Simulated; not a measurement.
Task: vertical energies of changing the electron count of C2H5AlF, SMILES [CH2][Al]([CH3])[F], with the program, Python API. Give the script and its output. Settings (for the species named): r2scan0, pcseg-2 basis, multiplicity 2.

```xyz
9

C    -1.0657    1.4512   -0.5888
Al   -0.0506   -0.1867   -0.6454
C     0.5335   -1.0131    1.0437
F     0.4421   -0.9372   -2.2250
H    -1.3551    1.7989   -1.6553
H    -0.5245    2.3098   -0.1057
H    -0.2878   -1.2705    1.6844
H     1.1821   -1.9179    0.8262
H     1.2146   -0.2808    1.6487
```

The script, `c2h5alf_ip.py`:
```python
"""Vertical ionisation energy of C2H5AlF."""

import dft
from ase import Atoms


def energy(molecule, charge=0, unpaired=0):
    calc = (
        molecule.calculation()
        .basis(gaussian="pcseg-2")
        .functional("r2scan0")
    )
    if charge:
        calc = calc.charge(charge)
    if unpaired:
        calc = calc.spin("collinear", total=unpaired)
    return calc.run().report["free_energy_ev"]


def main() -> None:
    atoms = Atoms(["C", "Al", "C", "F", "H", "H", "H", "H", "H"], positions=[
        (-1.0657, 1.4512, -0.5888),
        (-0.0506, -0.1867, -0.6454),
        (0.5335, -1.0131, 1.0437),
        (0.4421, -0.9372, -2.225),
        (-1.3551, 1.7989, -1.6553),
        (-0.5245, 2.3098, -0.1057),
        (-0.2878, -1.2705, 1.6844),
        (1.1821, -1.9179, 0.8262),
        (1.2146, -0.2808, 1.6487),
    ])
    geometry = dft.Crystal.molecule_from_ase(atoms)

    # total-energy differences at one geometry
    parent = energy(geometry, 0, 1)
    cation = energy(geometry, 1, 0)
    print(f"E(N)   = {parent:.5f} eV")
    print(f"E(N-1) = {cation:.5f} eV  (0 unpaired)")
    print(f"vertical ionisation energy {cation - parent:.3f} eV")
    other = energy(geometry, 1, 2)
    print(f"to the state with 2 unpaired electrons: {other - parent:.3f} eV")


if __name__ == "__main__":
    main()
```

```console
$ python c2h5alf_ip.py
E(N)   = -11467.81189 eV
E(N-1) = -11457.32760 eV  (0 unpaired)
vertical ionisation energy 10.484 eV
to the state with 2 unpaired electrons: 10.303 eV
```

Caveats:
- Total energies depend on the basis set; only differences at equal settings carry meaning.
- The geometry is a force-field or estimated start, not a minimum of this method, and the basis set is short of its limit. All parts are taken at fixed geometry, without zero-point energy. At an unrelaxed start these energies can be a whole eV from those at the minimum, and a small affinity can change sign.
- The species is open-shell (spin multiplicity 2).
- Only the spin states typed were run; another state of an ion can lie lower, by up to an eV or two.
- Run time: 48 s on 1 thread of Arm Neoverse V1, with other jobs on the host, peak memory 0.55 GiB.
